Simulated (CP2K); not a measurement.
**CH5OSeSn (SMILES C[O][SnH][SeH]) at PM6**

Aim: the vertical ionisation energy of CH5OSeSn at PM6, from 2 runs. 

Program for the calculation: CP2K 2026.2.

5 further runs of the same task are left out: 1 that didn't finish, 4 set aside as unsound or not needed.

### Step 1. The structure to begin with

CH5OSeSn has 9 atoms, charge 0, and is taken as a doublet. SMILES: `C[O][SnH][SeH]`. The shape comes from a force field and isn't a relaxed structure. This is one conformer, not always the lowest.

Bond lengths: C1–O2 1.405 Å, O2–Sn3 1.983 Å, Sn3–Se4 2.505 Å, C1–H5 1.154 Å, C1–H6 1.147 Å, C1–H7 1.076 Å, Sn3–H8 1.815 Å, Se4–H9 1.564 Å. Some angles: C1–O2–Sn3 106.4°, O2–Sn3–Se4 110.0°, O2–C1–H5 105.8°, O2–C1–H6 109.4°, O2–C1–H7 115.5°, O2–Sn3–H8 107.6°, Se4–Sn3–H8 107.8°, Sn3–Se4–H9 91.3°, H5–C1–H6 103.4°, H5–C1–H7 108.9°.

### Step 2. Energy and forces at PM6

Input file calc.inp:

```
&global
   project calc
   run_type ENERGY_FORCE
   print_level MEDIUM
&end

&force_eval
   method QUICKSTEP
   &dft
      multiplicity 2
      spin_polarized T
      &qs
         method PM6
         eps_default 1.0E-10
         &se
            &coulomb
               cutoff [angstrom] 50
               rc_range [angstrom] 0
            &end
            &exchange
               cutoff [angstrom] 50
               rc_range [angstrom] 0
            &end
         &end
      &end
      &poisson
         periodic NONE
         poisson_solver ANALYTIC
      &end
      &scf
         scf_guess ATOMIC
         eps_scf 1.0E-07
         max_scf 100
         added_mos 4
         &diagonalization
            algorithm STANDARD
         &end
         &mixing
            method DIRECT_P_MIXING
            alpha 0.4
         &end
      &end
      &print
         &moments
            periodic F
            reference COM
            max_moment 1
         &end
         &mo ON
            energies T
            occupation_numbers T
            ndigits 6
            &each
               qs_scf 0
            &end
            add_last NUMERIC
         &end
         &hirshfeld OFF
         &end
      &end
   &end
   &subsys
      &cell
         abc 16.5 15.7 15.5
         periodic NONE
      &end
      &coord
         C      0.713100     0.907700    -0.708000
         O     -0.094000    -0.077400    -1.302400
         Sn    -0.259200    -1.542700     0.023600
         Se    -1.552400    -0.753300     2.019000
         H      0.760700     1.775300    -1.467300
         H      0.157900     1.366500     0.184800
         H      1.715700     0.600700    -0.467500
         H      1.413800    -1.970200     0.581700
         H     -2.767300    -0.352900     1.119000
      &end
      &topology
         &center_coordinates
         &end
      &end
   &end
   &print
      &forces ON
      &end
   &end
&end
```

On the command line:

```console
$ OMP_NUM_THREADS=1 cp2k.psmp -i calc.inp -o calc.out
```

Log:

```text
CP2K| version string:                                       CP2K version 2026.2
[...]
 GLOBAL| Method name                                                        CP2K
[...]
 GLOBAL| Run type                                                   ENERGY_FORCE
[...]
                             - Atoms:                                          9
[...]
                             - Spherical basis functions:                     21
[...]
 Number of electrons:                                                         13
[...]
     1 P_Mix/Diag. 0.40E+00    0.0     0.45294864       -20.5822880498 -2.06E+01
[...]
    25 DIIS/Diag.  0.51E-07    0.0     0.00000004       -25.5900225340 -1.63E-13
  *** SCF run converged in    25 steps ***
  Core-core repulsion energy [eV]:                           1300.83952539128563
  Core Hamiltonian energy [eV]:                             -1105.48361452580252
  Two-electron integral energy [eV]:                        -1783.39167387056295
  Electronic energy [eV]:                                   -1997.17945146108354
  Total energy [eV]:                                         -696.33992606979814
  Atomic reference energy [eV]:                               695.95292231812971
  Heat of formation [kcal/mol]:                                -8.92451923356276
[...]
 SE_DIPOLE| Moment [Debye]         -1.07970680       0.47555523      -0.53388173
 SE_DIPOLE| Derivative [a.u.]       0.00000000       0.00000000       0.00000000
 ENERGY| Total FORCE_EVAL ( QS ) energy [hartree]            -25.590022533970554
 FORCES| Atomic forces [hartree/bohr]
 FORCES|   Atom     x               y               z               |f|
 FORCES|      1 -1.34977951E-02  5.27592523E-02 -2.25924060E-03   5.45053515E-02
 FORCES|      2  2.31181265E-03  6.05981962E-03 -7.82466985E-03   1.01632352E-02
 FORCES|      3  3.36329438E-02 -3.96299039E-02  1.18006946E-02   5.33006622E-02
 FORCES|      4 -4.00596883E-02  1.29541756E-02 -8.09542735E-03   4.28733628E-02
 FORCES|      5 -1.71226183E-04 -2.00909199E-02  1.17465495E-02   2.32735001E-02
 FORCES|      6  1.33759209E-02 -7.34817998E-03 -1.41406472E-02   2.08055019E-02
 FORCES|      7  5.53771660E-03 -4.13246960E-03  5.03745975E-04   6.92801343E-03
 FORCES|      8 -2.89967449E-02  6.98204165E-03 -1.25346240E-02   3.23523866E-02
 FORCES|      9  2.78670606E-02 -7.55381576E-03  2.08036190E-02   3.55868481E-02
 FORCES| Sum    -2.49800181E-16 -1.73472348E-16 -4.64905892E-16
 FORCES| Total atomic force                                       5.55545024E-16
[...]
```

Wall time 0.3 s (1 thread of Arm Neoverse V1, shared host).

### Step 3. The singlet cation, same level

Input file molecule.inp:

```
&GLOBAL
  PROJECT molecule
  RUN_TYPE ENERGY_FORCE
  PRINT_LEVEL MEDIUM
&END

&FORCE_EVAL
  METHOD Quickstep
  &DFT
    CHARGE 1
    &QS
      METHOD PM6
      EPS_DEFAULT 1.0E-10
      &SE
        &COULOMB
          CUTOFF [angstrom] 50
          RC_RANGE [angstrom] 0
        &END
        &EXCHANGE
          CUTOFF [angstrom] 50
          RC_RANGE [angstrom] 0
        &END
      &END
    &END
    &POISSON
      PERIODIC NONE
      POISSON_SOLVER ANALYTIC
    &END
    &SCF
      SCF_GUESS ATOMIC
      EPS_SCF 1.0E-07
      MAX_SCF 150
      ADDED_MOS 2
      &DIAGONALIZATION
        ALGORITHM STANDARD
      &END
      &MIXING
        METHOD DIRECT_P_MIXING
        ALPHA 0.4
      &END
    &END
    &PRINT
      &MOMENTS
        PERIODIC F
        REFERENCE COM
        MAX_MOMENT 1
      &END
      &MO ON
        ENERGIES T
        OCCUPATION_NUMBERS T
        NDIGITS 6
        &EACH
          QS_SCF 0
        &END
        ADD_LAST NUMERIC
      &END
      &HIRSHFELD OFF
      &END
    &END
  &END
  # atoms, cell and kinds
  &SUBSYS
    # box in angstrom
    &CELL
      ABC 16.5 15.7 15.5
      PERIODIC NONE
    &END
    &COORD
      C      0.713100     0.907700    -0.708000
      O     -0.094000    -0.077400    -1.302400
      Sn    -0.259200    -1.542700     0.023600
      Se    -1.552400    -0.753300     2.019000
      H      0.760700     1.775300    -1.467300
      H      0.157900     1.366500     0.184800
      H      1.715700     0.600700    -0.467500
      H      1.413800    -1.970200     0.581700
      H     -2.767300    -0.352900     1.119000
    &END
    &TOPOLOGY
      &CENTER_COORDINATES
      &END
    &END
  &END
  &PRINT
    &FORCES ON
    &END
  &END
&END
```

On the command line:

```console
$ OMP_NUM_THREADS=1 cp2k.psmp -i molecule.inp > molecule.out 2>&1
```

Log:

```text
CP2K| version string:                                       CP2K version 2026.2
[...]
 GLOBAL| Method name                                                        CP2K
[...]
 GLOBAL| Run type                                                   ENERGY_FORCE
[...]
                             - Atoms:                                          9
[...]
                             - Spherical basis functions:                     21
[...]
 Number of electrons:                                                         24
[...]
     1 P_Mix/Diag. 0.40E+00    0.0     1.27711208       -20.1787951474 -2.02E+01
[...]
    23 DIIS/Diag.  0.36E-07    0.0     0.00000006       -25.3060270924 -2.84E-14
  *** SCF run converged in    23 steps ***
  Core-core repulsion energy [eV]:                           1300.83952539128563
  Core Hamiltonian energy [eV]:                             -1081.11177770349423
  Two-electron integral energy [eV]:                        -1816.67952956694103
  Electronic energy [eV]:                                   -1989.45154248696463
  Total energy [eV]:                                         -688.61201709567911
  Atomic reference energy [eV]:                               695.95292231812971
  Heat of formation [kcal/mol]:                               169.28530942420343
[...]
 SE_DIPOLE| Moment [Debye]         -0.83345044       2.01969279       0.60128807
 SE_DIPOLE| Derivative [a.u.]       0.00000000       0.00000000       0.00000000
 ENERGY| Total FORCE_EVAL ( QS ) energy [hartree]            -25.306027092398921
 FORCES| Atomic forces [hartree/bohr]
 FORCES|   Atom     x               y               z               |f|
 FORCES|      1 -1.14945366E-02  4.43832769E-02  1.04301221E-02   4.70190078E-02
 FORCES|      2 -1.06527228E-02 -1.16481142E-02 -1.39305894E-02   2.10528000E-02
 FORCES|      3  4.69590151E-02  2.97060701E-03  3.80532240E-02   6.05146384E-02
 FORCES|      4 -3.74729266E-02 -3.06973598E-03 -3.00486737E-02   4.81307209E-02
 FORCES|      5 -9.92996752E-04 -1.85746140E-02  8.05990963E-03   2.02722587E-02
 FORCES|      6  1.29570249E-02 -4.75644929E-03 -1.46626781E-02   2.01370910E-02
 FORCES|      7  8.12559093E-03 -2.78453548E-03 -7.25030200E-04   8.62000781E-03
 FORCES|      8 -3.26125898E-02 -3.05196008E-03 -1.99860301E-02   3.83710421E-02
 FORCES|      9  2.51841416E-02 -3.46847488E-03  2.28097458E-02   3.41548797E-02
 FORCES| Sum     4.16333634E-17  9.71445147E-17 -2.63677968E-16
 FORCES| Total atomic force                                       2.84071232E-16
[...]
```

Wall time 0.26 s (1 thread of Arm Neoverse V1, shared host).

### Step 4. Summary of results

At PM6:

| quantity | value |
| --- | --- |
| doublet CH5OSeSn: total energy | -25.59002 Eh |
| doublet CH5OSeSn: dipole moment | 1.29 D |
| doublet CH5OSeSn: HOMO energy (highest over α and β) | -7.84 eV |
| doublet CH5OSeSn: LUMO energy (lowest over α and β) | -2.09 eV |
| doublet CH5OSeSn: heat of formation at this unrelaxed shape | -8.9 kcal/mol |
| doublet CH5OSeSn: largest force on an atom | 2.803 eV/Å |
| singlet cation: total energy | -25.30603 Eh |
| singlet cation: HOMO energy | -13.56 eV |
| singlet cation: LUMO energy | -7.60 eV |
| singlet cation: HOMO–LUMO gap | 5.96 eV |
| singlet cation: heat of formation at this unrelaxed shape | 169.3 kcal/mol |
| singlet cation: largest force on an atom | 3.112 eV/Å |
| vertical ionisation energy (to the singlet cation) | 7.728 eV |

**Reading.** Removing an electron at fixed nuclei costs 7.73 eV (746 kJ/mol). The largest force (doublet CH5OSeSn) is 2.80 eV/Å: the shape isn't a stationary point for this species at this level. Only the singlet of the ionised species was computed; a triplet could lie lower.
